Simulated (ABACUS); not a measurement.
RaF2 in ABACUS: convergence with pw diag thr

Input of the first run (pw diag thr 0.1 Ry); the others differ in this setting and in those tied to it:

File INPUT:

```
INPUT_PARAMETERS
suffix              RaF2
calculation         scf
basis_type          pw
pseudo_dir          ./
symmetry            1
dft_functional      pbe
ecutwfc             98
pseudo_rcut         10
nspin               1
nbands              21
ks_solver           dav
smearing_method     mp
smearing_sigma      0.00734986
scf_thr             1e-08
scf_nmax            100
mixing_type         broyden
mixing_beta         0.7
cal_force           1
cal_stress          1
pw_diag_thr         0.1
kpar                4
```

The input STRU:

```
ATOMIC_SPECIES
Ra 226.0254 Ra.upf
F 18.9984 F.upf

LATTICE_CONSTANT
1.8897261246

LATTICE_VECTORS
0.0000000000 3.1840000000 3.1840000000
3.1840000000 0.0000000000 3.1840000000
3.1840000000 3.1840000000 0.0000000000

ATOMIC_POSITIONS
Direct

Ra
0.0
1
0.0000000000 0.0000000000 0.0000000000 1 1 1

F
0.0
2
0.7500000000 0.7500000000 0.7500000000 1 1 1
0.2500000000 0.2500000000 0.2500000000 1 1 1
```

The input KPT:

```
K_POINTS
0
Gamma
6 6 6 0 0 0
```

Potentials or basis: unnamed-code NC PBE, unnamed-code NC actinides, plane waves.

Run with:

```sh
$ OMP_NUM_THREADS=1 mpirun -np 4 abacus > log
```

Hardware: 4 MPI ranks on Intel(R) Xeon(R) Platinum 8375C CPU @ 2.90GHz (Ice Lake), with other jobs on the host.

```
pw diag thr  energy less the tightest run, at zero smearing (meV/atom)  SCF cycles  CPU time (s)
     0.1 Ry                                                       0.00           8           130
    0.01 Ry                                                       0.00           9           130
   0.001 Ry                                                       0.00           8           130
  0.0001 Ry                                                       0.00           9           130
   1e-06 Ry                                                       0.00           8           150
```

Against the tightest run, the energy stays within 1 meV/atom from 0.1 Ry on. The tightest run that finished is the yardstick and may itself not be fully converged.
